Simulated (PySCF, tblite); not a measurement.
**C3H8Ge: geometry, infrared bands, NMR shifts and spin-spin couplings**

What infrared bands, NMR shifts and spin-spin couplings should C3H8Ge (`C/C=[CH]/[GeH3]`) show?

The runs use tblite 0.8.0 and PySCF 2.14.0, with density-fitted response routines of our own; the level of theory stands in each step. All values are computed, except where a source is named. Atoms are numbered from 0 throughout.

## (1) Starting geometry

12 atoms, charge 0, multiplicity 1; geometry from: force field or distance geometry start.

Bonds of the start (Å): C0–C1 1.48, C1–C2 1.34, C2–Ge3 1.89, C0–H4 1.13, C0–H5 1.12, C0–H6 1.11, C1–H7 1.07, C2–H8 1.10, Ge3–H9 1.52, Ge3–H10 1.55, Ge3–H11 1.57.

## (2) Optimising the geometry with GFN2-xTB

The job: settings as JSON, then the geometry in Å.

```
{"job": {"kind": "relax", "xc": "GFN2-xTB", "basis": "xTB"}, "charge": 0, "multiplicity": 1}
C     -2.081600    -0.199900    -0.081600
C     -0.638800    -0.378900    -0.345700
C      0.281200     0.348600     0.294200
Ge     2.150500     0.209000     0.035600
H     -2.433400    -1.113700     0.481900
H     -2.248100     0.705100     0.564400
H     -2.645100    -0.106500    -1.038700
H     -0.318100    -1.131000    -1.043400
H     -0.087700     1.098300     1.004100
H      2.577400    -0.505700    -1.241500
H      2.734200     1.648300     0.072600
H      2.710900    -0.574400     1.272000
```

Run with:

```console
> OMP_NUM_THREADS=1 python probes_run.py task.json out
```

This one command runs all jobs of the session in turn.

**Question.** This job is followed by: GFN2-xTB harmonic vibrations, gas phase; GIAO PBE0/pcSseg-1 NMR shielding, non-relativistic, gas phase; B3LYP/pcJ-1 Ge:pcSseg-1 indirect spin-spin coupling, non-relativistic, gas phase. What will the session give for the following? strongest single infrared mode (GFN2-xTB); zero-point energy (GFN2-xTB); ¹³C shifts against TMS (PBE0/pcSseg-1); ¹H shifts against TMS (PBE0/pcSseg-1, means over atoms taken as alike); ⁷³Ge shifts against GeMe4 (PBE0/pcSseg-1); largest coupling of the table (B3LYP/pcSseg-1+pcJ-1).

**Answer**, as computed:

| quantity | value |
| --- | --- |
| strongest single infrared mode (GFN2-xTB) | 2058 cm⁻¹, 485 km/mol |
| zero-point energy (GFN2-xTB) | 56.8 kcal/mol |
| ¹³C shifts against TMS (PBE0/pcSseg-1) | 155.2, 127.1, 26.6 ppm |
| ¹H shifts against TMS (PBE0/pcSseg-1, means over atoms taken as alike) | 6.50, 5.96, 3.74, 2.01 ppm |
| ⁷³Ge shifts against GeMe4 (PBE0/pcSseg-1) | -235 ppm |
| largest coupling of the table (B3LYP/pcSseg-1+pcJ-1) | ¹J(C,H) C1–H7, 158.2 Hz |

The optimisation took 84 steps and gained 0.212 eV; among the close pairs (by a distance rule), Ge3–H11 changed most, from 1.567 to 1.496 Å. No mode is imaginary among the 30: a minimum at this level. The strongest single mode, at 2058 cm⁻¹, moves mainly H11 and H10. GFN2-xTB is a fitted tight-binding method: band positions and strengths are rough. Its intensities can rank the bands wrongly. At PBE0/pcSseg-1: Shielding is most anisotropic at C1 (span 246 ppm, paramagnetic term -224 ppm). Of the pairs tabulated at B3LYP/pcSseg-1+pcJ-1, C1–H7 couples most strongly (158.2 Hz; Fermi contact 157.1 Hz). Spin-orbit coupling is left out, which matters for shieldings and couplings at and beside the heavy atoms.

Time and hardware (inputs of 12 atoms): wall time on one thread of Arm Neoverse N1 for PBE0/pcSseg-1 NMR shielding in PySCF, 21 s. The hosts were shared with other jobs.
